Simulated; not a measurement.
# Ga2Cl: a trial structure relaxed, part 2 of 4

Aim: relax Ga2Cl from this start, anti-tetragonal zirconia type (P4_2/nmc, No. 137), and see where it ends.

DFT PBE, scalar-relativistic, plane waves, PAW.

## (3) Rough relaxation on the coarse mesh (candidate A)

input.yaml, as its differences from that of step 2:

```diff
@@ -25 +25,6 @@
   eigenvalues: true
+relax:
+  adjacent_minimum: "off"
+  f_tol: 0.04
+  max_steps: 70
+  cell: { stress_tol: 0.4 }
```

Launch:

```sh
$ dft run input.yaml --threads 1 --pin off --max-ram 2560MiB --backend cpu --events-out ev --progress --plain --runs-dir out
```

The log of the run:

```text
Warning: RAYON_NUM_THREADS=1 ignored (pool sized by the plan → 1); use --threads N
Engine: dft, x86_64-unknown-linux-gnu
Pseudopotentials: kind: paw
Pseudopotential: Ga, paw, valence charge 13, recommended cutoff 420 eV (normal), Ga.paw
Pseudopotential: Cl, paw, valence charge 7, recommended cutoff 420 eV (normal), Cl.paw
Functional definition: PBE
  parameter kappa = 0.804
  parameter beta = 0.06672455060314922
  exchange = pbe_x(kappa = kappa, mu = beta*pi^2/3)
  correlation = pbe_c(beta = beta)
Crystal: 6 atoms, lattice volume = 130.416 Å³
Basis set: ecut = 420 eV, 2541 PW (Γ), exchange–correlation on 64×64×90 points (8 copies of the dense FFT grid, shifted against one another)
Bands: 40, of which v1, the nominal top of the filled ones, is band 33 counted from 1 (32 counted from 0)
Symmetry: 16 space group operations
Space group: P42/nmc (ITA 137), of the structure as read, at distance tolerance 5.1e-5 Å
k-points: 18 of 64
Non-local potential: Ga, projectors of the file, l = 0: 2, l = 1: 2, l = 2: 3, l = 3: 1
Non-local potential: Cl, projectors of the file, l = 0: 2, l = 1: 2, l = 2: 2
PAW form: soft (Blöchl's): semilocal exchange-correlation on the pseudo side does not see the compensation charge
PAW one-centre angular grid: Ga, 590 points (default); XC on 64 Gauss nodes
PAW one-centre angular grid: Cl, 110 points (default); XC on 64 Gauss nodes
Initial density: superposition of atomic densities (neutral atoms: chi_scale 0, normalization atom), corrected by the library's trained network
Initial wavefunctions: pseudopotential atomic-orbital guess
Functional: x = pbe(κ = 0.804, μ = 0.2195149727645171), c = pbe(β = 0.06672455060314922)
SCF iter   1: F=—  HF=-17289.552010 eV  |F-HF|=—  |Δ(HF+E_count)|=         —  Δρ=5.54e-3  dr2=6.80e-2  ethr=1.77e-3  ⟨swp⟩=5.6  Hψ=2502  notcnv=0  defer=2
preconditioner: auto → Kerker (q_TF=auto, 2.436 Å⁻¹)  [metal: Δε(μ)=0.125 eV  Ē_g=14.080 eV  σ=0.100 eV  W_gap=0.49  n_scr=36 (ndim 8)  ℏωp=26.4 eV  f_vac=0.001  D(μ)=2.86/eV (n_scr^D=20)]
SCF iter   2: F=—  HF=-17289.538085 eV  |F-HF|=—  |Δ(HF+E_count)|=   1.39e-2  Δρ=2.69e-3  dr2=1.69e-2  ethr=1.03e-4  ⟨swp⟩=1.5  Hψ=884  notcnv=0  defer=2
SCF iter   3: F=—  HF=-17289.534517 eV  |F-HF|=—  |Δ(HF+E_count)|=   3.57e-3  Δρ=7.86e-4  dr2=1.26e-3  ethr=2.57e-5  ⟨swp⟩=2.1  Hψ=905  notcnv=0  defer=2
SCF iter   4: F=—  HF=-17289.534585 eV  |F-HF|=—  |Δ(HF+E_count)|=   6.86e-5  Δρ=2.84e-4  dr2=1.26e-4  ethr=1.92e-6  ⟨swp⟩=2.7  Hψ=1288  notcnv=0  defer=2
SCF iter   5: F=—  HF=-17289.534562 eV  |F-HF|=—  |Δ(HF+E_count)|=   2.34e-5  Δρ=1.57e-4  dr2=5.35e-5  ethr=1.90e-7  ⟨swp⟩=2.0  Hψ=1051  notcnv=0  defer=2
SCF iter   6: F=—  HF=-17289.534526 eV  |F-HF|=—  |Δ(HF+E_count)|=   3.58e-5  Δρ=6.02e-5  dr2=9.42e-6  ethr=8.10e-8  ⟨swp⟩=2.0  Hψ=1229  notcnv=0  defer=2
SCF iter   7: F=—  HF=-17289.534527 eV  |F-HF|=—  |Δ(HF+E_count)|=   6.54e-7  Δρ=1.74e-5  dr2=6.69e-7  ethr=1.43e-8  ⟨swp⟩=2.2  Hψ=806  notcnv=0  defer=2
SCF iter   8: F=-17289.534527 eV  HF=-17289.534527 eV  |F-HF|=6.76e-9  |Δ(HF+E_count)|=   7.52e-8  Δρ=3.23e-6  dr2=1.59e-8  ethr=1.52e-10  ⟨swp⟩=7.9  Hψ=3005  notcnv=0
SCF 1 converged in 8 iterations: F = -17289.534527 eV  dr2 = 1.59e-8
relax step   1: F+E_penalty+E_count = -17289.53452673 eV  Δ(F+E_penalty+E_count) = +0.000e0 eV  max|allowed force component| = 1.808e-1 eV/Å  Δτ_max = 0.0000 Å  P = +12.119 GPa  Ω = 130.416 Å³  (8 SCF iters, dr2 threshold 1.00e-7 eV, accepted)
Crystal: 6 atoms, lattice volume = 149.935 Å³
Basis set: ecut = 420 eV, 2911 PW (Γ), exchange–correlation on 64×64×90 points (8 copies of the dense FFT grid, shifted against one another)
Initial density: handed on by an earlier stage of this run
Initial wavefunctions: those handed on with the density
iter 1 solved again at ethr=1.60e-4 eV; its pass at ethr=3.10e-3 eV (dr2=1.05e-1 eV) is discarded
SCF iter   1: F=—  HF=-17290.558889 eV  |F-HF|=—  |Δ(HF+E_count)|=         —  Δρ=5.33e-3  dr2=1.06e-1  ethr=1.60e-4  ⟨swp⟩=1.1  Hψ=4106  notcnv=0
preconditioner: auto → Resta (q_TF=auto, 2.380 Å⁻¹)  ε∞=4.2  [insulator: Δε(μ)=0.103 eV  Ē_g=13.756 eV  σ=0.100 eV  W_gap=0.53  n_scr=36 (ndim 8)  ℏωp=24.6 eV  f_vac=0.000  D(μ)=2.64/eV (n_scr^D=14)  ε∞_Penn≈4.2]
SCF iter   2: F=—  HF=-17290.528859 eV  |F-HF|=—  |Δ(HF+E_count)|=   3.00e-2  Δρ=2.34e-3  dr2=1.57e-2  ethr=1.60e-4  ⟨swp⟩=2.1  Hψ=862  notcnv=0
SCF iter   3: F=—  HF=-17290.524923 eV  |F-HF|=—  |Δ(HF+E_count)|=   3.94e-3  Δρ=1.06e-3  dr2=1.99e-3  ethr=2.37e-5  ⟨swp⟩=2.2  Hψ=1280  notcnv=0
SCF iter   4: F=—  HF=-17290.524712 eV  |F-HF|=—  |Δ(HF+E_count)|=   2.12e-4  Δρ=5.21e-4  dr2=3.12e-4  ethr=3.02e-6  ⟨swp⟩=2.0  Hψ=1277  notcnv=0
SCF iter   5: F=—  HF=-17290.524645 eV  |F-HF|=—  |Δ(HF+E_count)|=   6.67e-5  Δρ=1.16e-4  dr2=2.22e-5  ethr=4.72e-7  ⟨swp⟩=2.0  Hψ=1128  notcnv=0
SCF iter   6: F=—  HF=-17290.524660 eV  |F-HF|=—  |Δ(HF+E_count)|=   1.47e-5  Δρ=3.50e-5  dr2=2.34e-6  ethr=3.37e-8  ⟨swp⟩=2.2  Hψ=992  notcnv=0
SCF iter   7: F=-17290.524661 eV  HF=-17290.524661 eV  |F-HF|=2.93e-8  |Δ(HF+E_count)|=   1.36e-6  Δρ=8.27e-6  dr2=1.52e-7  ethr=9.09e-10  ⟨swp⟩=7.1  Hψ=3627  notcnv=0
SCF 2 converged in 7 iterations: F = -17290.524661 eV  dr2 = 1.52e-7
relax step   2: F+E_penalty+E_count = -17290.52466107 eV  Δ(F+E_penalty+E_count) = -9.901e-1 eV  max|allowed force component| = 1.227e-1 eV/Å  Δτ_max = 0.0242 Å  P = +5.099 GPa  Ω = 149.935 Å³  energy of the carried Pulay correction = -2.821e-3 eV  (7 SCF iters, dr2 threshold 6.00e-7 eV, accepted)
Crystal: 6 atoms, lattice volume = 167.715 Å³
Basis set: ecut = 420 eV, 3299 PW (Γ), exchange–correlation on 64×64×90 points (8 copies of the dense FFT grid, shifted against one another)
iter 1 solved again at ethr=1.30e-4 eV; its pass at ethr=3.10e-3 eV (dr2=8.60e-2 eV) is discarded
SCF iter   1: F=—  HF=-17290.901942 eV  |F-HF|=—  |Δ(HF+E_count)|=         —  Δρ=4.40e-3  dr2=8.73e-2  ethr=1.30e-4  ⟨swp⟩=1.0  Hψ=4023  notcnv=0
preconditioner: auto → LDOS  [insulator: Δε(μ)=0.126 eV  Ē_g=13.559 eV  σ=0.100 eV  W_gap=0.60  n_scr=36 (ndim 8)  ℏωp=23.3 eV  f_vac=0.012  D(μ)=2.53/eV (n_scr^D=14)  ε∞_Penn≈4.0  β→1.0]
SCF iter   2: F=—  HF=-17290.877501 eV  |F-HF|=—  |Δ(HF+E_count)|=   2.44e-2  Δρ=2.54e-3  dr2=9.66e-3  ethr=1.30e-4  ⟨swp⟩=2.0  Hψ=1400  notcnv=0
SCF iter   3: F=—  HF=-17290.875263 eV  |F-HF|=—  |Δ(HF+E_count)|=   2.24e-3  Δρ=1.44e-3  dr2=2.38e-3  ethr=1.46e-5  ⟨swp⟩=3.0  Hψ=1747  notcnv=0
SCF iter   4: F=—  HF=-17290.873088 eV  |F-HF|=—  |Δ(HF+E_count)|=   2.17e-3  Δρ=3.17e-4  dr2=2.27e-4  ethr=3.61e-6  ⟨swp⟩=2.1  Hψ=1292  notcnv=0
SCF iter   5: F=—  HF=-17290.873089 eV  |F-HF|=—  |Δ(HF+E_count)|=   1.42e-6  Δρ=6.82e-5  dr2=1.41e-5  ethr=3.44e-7  ⟨swp⟩=2.0  Hψ=1276  notcnv=0
SCF iter   6: F=—  HF=-17290.873096 eV  |F-HF|=—  |Δ(HF+E_count)|=   6.56e-6  Δρ=2.15e-5  dr2=1.40e-6  ethr=2.13e-8  ⟨swp⟩=2.0  Hψ=1295  notcnv=0
SCF iter   7: F=-17290.873097 eV  HF=-17290.873097 eV  |F-HF|=6.99e-8  |Δ(HF+E_count)|=   9.36e-7  Δρ=5.78e-6  dr2=9.77e-8  ethr=9.09e-10  ⟨swp⟩=6.9  Hψ=3178  notcnv=0
SCF 3 converged in 7 iterations: F = -17290.873097 eV  dr2 = 9.77e-8
relax step   3: F+E_penalty+E_count = -17290.87309681 eV  Δ(F+E_penalty+E_count) = -3.484e-1 eV  max|allowed force component| = 5.558e-2 eV/Å  Δτ_max = 0.0023 Å  P = +1.302 GPa  Ω = 167.715 Å³  energy of the carried Pulay correction = -5.071e-3 eV  (7 SCF iters, dr2 threshold 6.00e-7 eV, accepted)
[... from here on, the SCF cycles and remarks between the steps are left out ...]
relax step   4: F+E_penalty+E_count = -17290.91434015 eV  Δ(F+E_penalty+E_count) = -4.124e-2 eV  max|allowed force component| = 2.167e-2 eV/Å  Δτ_max = 0.0113 Å  P = +0.079 GPa  Ω = 174.854 Å³  energy of the carried Pulay correction = -5.903e-3 eV  (6 SCF iters, dr2 threshold 6.00e-7 eV, accepted)
relax step   5: F+E_penalty+E_count = -17290.93143270 eV  Δ(F+E_penalty+E_count) = -1.709e-2 eV  max|allowed force component| = 1.314e-3 eV/Å  Δτ_max = 0.0094 Å  P = -0.298 GPa  Ω = 176.352 Å³  energy of the carried Pulay correction = -6.072e-3 eV  (6 SCF iters, dr2 threshold 4.21e-7 eV, accepted)
relax step   6: F+E_penalty+E_count = -17290.96286316 eV  Δ(F+E_penalty+E_count) = -3.143e-2 eV  max|allowed force component| = 1.008e-2 eV/Å  Δτ_max = 0.0076 Å  P = -0.399 GPa  Ω = 175.716 Å³  energy of the carried Pulay correction = -6.000e-3 eV  (6 SCF iters, dr2 threshold 6.00e-7 eV, accepted)
relax step   7: F+E_penalty+E_count = -17291.05458410 eV  Δ(F+E_penalty+E_count) = -9.172e-2 eV  max|allowed force component| = 1.490e-2 eV/Å  Δτ_max = 0.0120 Å  P = -0.306 GPa  Ω = 171.999 Å³  energy of the carried Pulay correction = -5.575e-3 eV  (6 SCF iters, dr2 threshold 6.00e-7 eV, accepted)
relax step   8: F+E_penalty+E_count = -17291.18222704 eV  Δ(F+E_penalty+E_count) = -1.276e-1 eV  max|allowed force component| = 3.352e-2 eV/Å  Δτ_max = 0.0106 Å  P = -0.003 GPa  Ω = 167.182 Å³  energy of the carried Pulay correction = -5.008e-3 eV  (7 SCF iters, dr2 threshold 6.00e-7 eV, accepted)
relax step   9: F+E_penalty+E_count = -17291.38758394 eV  Δ(F+E_penalty+E_count) = -2.054e-1 eV  max|allowed force component| = 5.602e-2 eV/Å  Δτ_max = 0.0141 Å  P = -0.225 GPa  Ω = 163.093 Å³  energy of the carried Pulay correction = -4.512e-3 eV  (6 SCF iters, dr2 threshold 6.00e-7 eV, accepted)
relax step  10: F+E_penalty+E_count = -17291.56737492 eV  Δ(F+E_penalty+E_count) = -1.798e-1 eV  max|allowed force component| = 5.863e-2 eV/Å  Δτ_max = 0.0167 Å  P = -0.022 GPa  Ω = 158.171 Å³  energy of the carried Pulay correction = -3.897e-3 eV  (7 SCF iters, dr2 threshold 6.00e-7 eV, accepted)
relax step  11: F+E_penalty+E_count = -17291.54660631 eV  Δ(F+E_penalty+E_count) = +2.077e-2 eV  max|allowed force component| = 5.907e-2 eV/Å  Δτ_max = 0.0650 Å  P = +0.508 GPa  Ω = 153.862 Å³  energy of the carried Pulay correction = -3.342e-3 eV  (8 SCF iters, dr2 threshold 6.00e-7 eV, rejected (line search))
relax step  12: F+E_penalty+E_count = -17291.60791490 eV  Δ(F+E_penalty+E_count) = -4.054e-2 eV  max|allowed force component| = 6.547e-2 eV/Å  Δτ_max = 0.0889 Å  P = -0.531 GPa  Ω = 158.579 Å³  energy of the carried Pulay correction = -3.949e-3 eV  (8 SCF iters, accepted)
relax step  13: F+E_penalty+E_count = -17291.63202926 eV  Δ(F+E_penalty+E_count) = -2.411e-2 eV  max|allowed force component| = 6.950e-2 eV/Å  Δτ_max = 0.1000 Å  P = -0.192 GPa  Ω = 157.157 Å³  energy of the carried Pulay correction = -3.768e-3 eV  (6 SCF iters, dr2 threshold 6.00e-7 eV, accepted)
relax step  14: F+E_penalty+E_count = -17291.66588315 eV  Δ(F+E_penalty+E_count) = -3.385e-2 eV  max|allowed force component| = 6.716e-2 eV/Å  Δτ_max = 0.1463 Å  P = -0.201 GPa  Ω = 157.449 Å³  energy of the carried Pulay correction = -3.805e-3 eV  (7 SCF iters, dr2 threshold 3.02e-7 eV, accepted)
relax step  15: F+E_penalty+E_count = -17291.70488791 eV  Δ(F+E_penalty+E_count) = -3.900e-2 eV  max|allowed force component| = 5.302e-2 eV/Å  Δτ_max = 0.1933 Å  P = +0.172 GPa  Ω = 156.596 Å³  energy of the carried Pulay correction = -3.696e-3 eV  (7 SCF iters, dr2 threshold 2.82e-7 eV, accepted)
relax step  16: F+E_penalty+E_count = -17291.73311150 eV  Δ(F+E_penalty+E_count) = -2.822e-2 eV  max|allowed force component| = 3.394e-2 eV/Å  Δτ_max = 0.1966 Å  P = -0.125 GPa  Ω = 157.669 Å³  energy of the carried Pulay correction = -3.833e-3 eV  (7 SCF iters, dr2 threshold 1.76e-7 eV, accepted)
relax step  17: F+E_penalty+E_count = -17291.74970895 eV  Δ(F+E_penalty+E_count) = -1.660e-2 eV  max|allowed force component| = 1.899e-2 eV/Å  Δτ_max = 0.1921 Å  P = +0.029 GPa  Ω = 157.297 Å³  energy of the carried Pulay correction = -3.786e-3 eV  (9 SCF iters, accepted)
relax step  18: F+E_penalty+E_count = -17291.75794324 eV  Δ(F+E_penalty+E_count) = -8.234e-3 eV  max|allowed force component| = 7.550e-3 eV/Å  Δτ_max = 0.1949 Å  P = -0.066 GPa  Ω = 157.564 Å³  energy of the carried Pulay correction = -3.820e-3 eV  (9 SCF iters, accepted)
relax step  19: F+E_penalty+E_count = -17291.75968708 eV  Δ(F+E_penalty+E_count) = -1.744e-3 eV  max|allowed force component| = 9.596e-4 eV/Å  Δτ_max = 0.1200 Å  P = +0.029 GPa  Ω = 157.323 Å³  energy of the carried Pulay correction = -3.789e-3 eV  (9 SCF iters, accepted)
relax step  20: F+E_penalty+E_count = -17291.98429537 eV  Δ(F+E_penalty+E_count) = -2.246e-1 eV  max|allowed force component| = 7.208e-4 eV/Å  Δτ_max = 0.0000 Å  P = +2.259 GPa  Ω = 157.323 Å³  stress off target by 3.26e0 GPa  SCF on the basis re-selected at this cell (its energy is not comparable with the rows above)  (8 SCF iters)
relax step  21: F+E_penalty+E_count = -17292.08403136 eV  Δ(F+E_penalty+E_count) = -9.974e-2 eV  max|allowed force component| = 3.328e-3 eV/Å  Δτ_max = 0.0752 Å  P = +1.049 GPa  Ω = 164.144 Å³  energy of the carried Pulay correction = -1.030e-3 eV  (6 SCF iters, dr2 threshold 6.00e-7 eV, accepted)
relax step  22: F+E_penalty+E_count = -17292.11531868 eV  Δ(F+E_penalty+E_count) = -3.129e-2 eV  max|allowed force component| = 3.543e-4 eV/Å  Δτ_max = 0.0625 Å  P = +0.176 GPa  Ω = 170.410 Å³  energy of the carried Pulay correction = -2.271e-3 eV  (6 SCF iters, dr2 threshold 6.00e-7 eV, accepted)
iter 1 solved again at ethr=1.03e-7 eV; its pass at ethr=3.10e-3 eV (dr2=6.82e-5 eV) is discarded
SCF iter   1: F=—  HF=-17292.090287 eV  |F-HF|=—  |Δ(HF+E_count)|=         —  Δρ=7.47e-4  dr2=3.95e-5  ethr=1.03e-7  ⟨swp⟩=2.6  Hψ=4200  notcnv=0
preconditioner: auto → Resta (q_TF=auto, 2.329 Å⁻¹)  ε∞=3.8  [insulator: Δε(μ)=0.207 eV  Ē_g=13.774 eV  σ=0.100 eV  W_gap=0.58  n_scr=30 (ndim 8)  ℏωp=23.1 eV  f_vac=0.053  D(μ)=1.09/eV (n_scr^D=0)  ε∞_Penn≈3.8]
SCF iter   2: F=—  HF=-17292.110046 eV  |F-HF|=—  |Δ(HF+E_count)|=   1.98e-2  Δρ=3.78e-4  dr2=8.34e-6  ethr=5.99e-8  ⟨swp⟩=2.3  Hψ=1330  notcnv=0
SCF iter   3: F=—  HF=-17292.115748 eV  |F-HF|=—  |Δ(HF+E_count)|=   5.70e-3  Δρ=1.43e-4  dr2=2.12e-6  ethr=1.26e-8  ⟨swp⟩=2.3  Hψ=1198  notcnv=0
SCF iter   4: F=—  HF=-17292.116555 eV  |F-HF|=—  |Δ(HF+E_count)|=   8.08e-4  Δρ=5.22e-5  dr2=8.44e-7  ethr=3.21e-9  ⟨swp⟩=2.1  Hψ=1240  notcnv=0
SCF iter   5: F=—  HF=-17292.116659 eV  |F-HF|=—  |Δ(HF+E_count)|=   1.03e-4  Δρ=1.25e-5  dr2=2.25e-7  ethr=1.28e-9  ⟨swp⟩=2.0  Hψ=1271  notcnv=0
SCF iter   6: F=—  HF=-17292.116663 eV  |F-HF|=—  |Δ(HF+E_count)|=   4.09e-6  Δρ=3.30e-6  dr2=3.80e-8  ethr=3.40e-10  ⟨swp⟩=2.0  Hψ=1276  notcnv=0
SCF iter   7: F=-17292.116663 eV  HF=-17292.116663 eV  |F-HF|=3.64e-10  |Δ(HF+E_count)|=   1.36e-7  Δρ=2.84e-7  dr2=2.14e-10  ethr=5.82e-12  ⟨swp⟩=3.2  Hψ=2878  notcnv=0
SCF 23 converged in 7 iterations: F = -17292.116663 eV  dr2 = 2.14e-10
relax step  23: F+E_penalty+E_count = -17292.11666307 eV  Δ(F+E_penalty+E_count) = -1.344e-3 eV  max|allowed force component| = 3.989e-4 eV/Å  Δτ_max = 0.0000 Å  P = +0.156 GPa  Ω = 170.410 Å³  stress off target by 2.31e-1 GPa  SCF on the basis re-selected at this cell (its energy is not comparable with the rows above)  (7 SCF iters)
basis re-selected at this cell: Δ(F+E_penalty+E_count) = -1.344e-3 eV, ΔP = -0.020 GPa vs the last step (what re-selecting the basis moved, of the pressure what is left beyond the Pulay correction that the steps carried, after the strain that the cell walked since its last selection, with what the two solves' SCF thresholds leave and, on support functions, any second-order correction that the steps lacked; it is no measure of the basis error at this ecutwfc). This SCF's stress stands 2.31e-1 GPa from its target on what of the cell is left free (relax.cell.stress_tol is 4.00e-1 GPa) and its largest allowed force component is 3.99e-4 eV/Å (relax.f_tol is 4.00e-2 eV/Å): within both
SCF converged after 7 iterations
Free energy (F): -17292.116663 eV
Harris-Foulkes:  -17292.116663 eV  (|F-HF|=3.64e-10)
Internal energy: -17292.111182 eV  (E = F + TS)
E sigma→0 (E₀):  -17292.113923 eV
Entropy (-TS):   -0.005481 eV (-0.913 meV/atom)
Fermi energy:    4.918284 eV
--- Per-component energies (eV) ---
  E_band       = -446.380247
  E_kinetic    = 773.622781
  E_local      = -9534.151245  (includes V_loc(G=0)·N_el)
  E_nonlocal   = 1740.237598
  E_hartree    = 4323.160768
  E_xc         = -488.917829
  E_vxc        = -471.584477  (∫ρ·V_xc dr)
  E_paw        = -9251.451934  (= ΣΔE_a)
  E_vpaw       = -1600.826121  (= ΣTr[D̂ρ^β])
  E_aug_tail   = -0.000251  (compensation charges beyond the density's cutoff)
  E_ewald      = -4854.611070
  E_smearing   = -0.005481  (= −TS)
  E_closure    = -0.000000  (closes the sum)
  Σ components = -17292.116663   (vs F -17292.116663, Δ=0.00e0)
--- Forces (eV/Å), atoms counted from 1 ---
  atom   1  Ga     0.00000000     0.00000000    -0.00039890
  atom   2  Ga     0.00000000     0.00000000    -0.00039890
  atom   3  Ga     0.00000000     0.00000000     0.00039890
  atom   4  Ga     0.00000000     0.00000000     0.00039890
  atom   5  Cl     0.00000000     0.00000000    -0.00000000
  atom   6  Cl     0.00000000     0.00000000     0.00000000
  max |Σ_I F_I| component: 3.79e-19 eV/Å
--- Stress (GPa, compression-positive) ---
        0.230533       0.000000       0.000000
        0.000000       0.230533       0.000000
        0.000000       0.000000       0.006461
  P = ⅓ Tr σ = 0.1558 GPa (1.558 kbar)
--- Band table (eV; the first three rows and the last of 18) ---
  k-point 0: bands = ["-11.2061", "-11.1598", "-10.5975", "-10.5907", "-10.4451", "-10.4451", "-10.4422", "-10.4367", "-10.4367", "-10.4238", "-10.4117", "-10.4088", "-10.3946", "-10.3858", "-10.2954", "-10.2809", "-10.2209", "-10.2209", "-10.2189", "-10.2189", "-10.0811", "-9.9940", "-2.3998", "-1.8453", "-0.4708", "-0.4708", "0.1865", "0.1865", "0.3723", "1.2292", "2.1923", "3.2223", "3.8768", "4.1662", "6.2750", "6.2750", "7.0272", "7.0272", "9.5003", "9.9315"]
  k-point 1: bands = ["-11.1952", "-11.1627", "-10.5211", "-10.5178", "-10.4373", "-10.4198", "-10.4137", "-10.4137", "-10.4137", "-10.4079", "-10.4060", "-10.4060", "-10.3983", "-10.3896", "-10.3108", "-10.2676", "-10.2545", "-10.2545", "-10.2514", "-10.2514", "-10.1551", "-10.0623", "-2.1899", "-1.5293", "-0.4304", "-0.3533", "-0.3533", "0.1182", "0.1182", "1.1144", "1.2665", "1.8407", "5.8426", "6.2241", "6.2241", "6.6640", "6.6640", "6.6923", "9.4822", "9.4822"]
  k-point 2: bands = ["-11.1750", "-11.1750", "-10.4255", "-10.4255", "-10.4108", "-10.4108", "-10.3988", "-10.3988", "-10.3769", "-10.3769", "-10.3434", "-10.3434", "-10.3433", "-10.3433", "-10.3350", "-10.3350", "-10.3215", "-10.3215", "-10.3215", "-10.3215", "-10.2011", "-10.2011", "-1.5273", "-1.5273", "-0.5578", "-0.5578", "-0.0931", "-0.0931", "-0.0928", "-0.0928", "1.4571", "1.4571", "6.2592", "6.2592", "6.2616", "6.2616", "9.0341", "9.0341", "9.8194", "9.8194"]
  k-point 17: bands = ["-10.9854", "-10.9854", "-10.4209", "-10.4209", "-10.4209", "-10.4209", "-10.4133", "-10.4133", "-10.4133", "-10.4133", "-10.3406", "-10.3406", "-10.3406", "-10.3406", "-10.3396", "-10.3396", "-10.3371", "-10.3371", "-10.3265", "-10.3265", "-10.3182", "-10.3182", "-2.0465", "-2.0465", "-2.0465", "-2.0465", "0.6828", "0.6828", "2.2693", "2.2693", "2.2693", "2.2693", "5.1325", "5.1325", "6.1114", "6.1114", "7.5450", "7.5450", "8.5576", "8.5576"]
--- Relaxed structure (21 steps of the walk, 20 accepted, 2 SCFs on fresh bases) ---
  F+E_penalty+E_count = -17292.11666307 eV   max|allowed force component| = 3.989e-4 eV/Å   (the final SCF, on the basis selected at the relaxed cell)
  cell:  # Å, volume = 170.4097 Å³
    - [5.677758764813871, 4.002963615711917e-33, 0.0]
    - [-1.4551385713573281e-33, 5.677758764813871, 0.0]
    - [0.0, 0.0, 5.286162772079785]
  atoms:
    - { symbol: Ga, position: [-1.5927885952015878e-34, 0.5, 0.0008833235583243549] }
    - { symbol: Ga, position: [8.376696875633213e-35, 0.5, 0.5008833235583242] }
    - { symbol: Ga, position: [0.5, -3.083570878959119e-35, 0.4991166764416757] }
    - { symbol: Ga, position: [0.5, 4.320349420723534e-36, 0.9991166764416759] }
    - { symbol: Cl, position: [5.53426989406667e-35, -1.5173569694108444e-35, -5.254234025789679e-19] }
    - { symbol: Cl, position: [0.5, 0.5, 0.5] }
```

It took 2.8 min on 1 thread of Intel Xeon Platinum 8488C (Sapphire Rapids), shared host; peak memory 0.47 GiB.

Step by step:

| step | E - E(step 1) (eV/cell) | largest force component (eV/Å) | pressure (GPa) | volume (Å³) |
| --- | --- | --- | --- | --- |
| 1 | 0.0000 | 0.1808 | 12.12 | 130.42 |
| 2 | -0.9901 | 0.1227 | 5.10 | 149.93 |
| 3 | -1.3386 | 0.0556 | 1.30 | 167.72 |
| 4 | -1.3798 | 0.0217 | 0.08 | 174.85 |
| 5 | -1.3969 | 0.0013 | -0.30 | 176.35 |
| 6 | -1.4283 | 0.0101 | -0.40 | 175.72 |
| 7 | -1.5201 | 0.0149 | -0.31 | 172.00 |
| 8 | -1.6477 | 0.0335 | 0.00 | 167.18 |
| 9 | -1.8531 | 0.0560 | -0.22 | 163.09 |
| 10 | -2.0328 | 0.0586 | -0.02 | 158.17 |
| 11 | -2.0121 | 0.0591 | 0.51 | 153.86 |
| 12 | -2.0734 | 0.0655 | -0.53 | 158.58 |
| 13 | -2.0975 | 0.0695 | -0.19 | 157.16 |
| 14 | -2.1314 | 0.0672 | -0.20 | 157.45 |
| 15 | -2.1704 | 0.0530 | 0.17 | 156.60 |
| 16 | -2.1986 | 0.0339 | -0.12 | 157.67 |
| 17 | -2.2152 | 0.0190 | 0.03 | 157.30 |
| 18 | -2.2234 | 0.0076 | -0.07 | 157.56 |
| 19 | -2.2252 | 0.0010 | 0.03 | 157.32 |
| 20 | -2.4498 | 0.0007 | 2.26 | 157.32 |
| 21 | -2.5495 | 0.0033 | 1.05 | 164.14 |
| 22 | -2.5808 | 0.0004 | 0.18 | 170.41 |
| 23 | -2.5821 | 0.0004 | 0.16 | 170.41 |

Step 1 is the start. Steps 20, 23 each repeat the geometry before them on a plane-wave basis chosen anew, so the energy can jump there without any move. Step 11 was tried and not accepted.

|  | before | after | change |
| --- | --- | --- | --- |
| a (Å) | 4.491 | 5.678 | +26.4 % |
| b (Å) | 4.491 | 5.678 | +26.4 % |
| c (Å) | 6.466 | 5.286 | -18.2 % |
| volume (Å³/atom) | 21.74 | 28.40 | +30.7 % |
| shortest distance (Å) | 2.601 | 2.643 | +1.6 % |
| space group (0.01 Å) | P4_2/nmc | I4/mmm | changed |

The run keeps the 16 symmetry operations of the start, so it could not have lowered the symmetry.

[end of part 2 of 4]
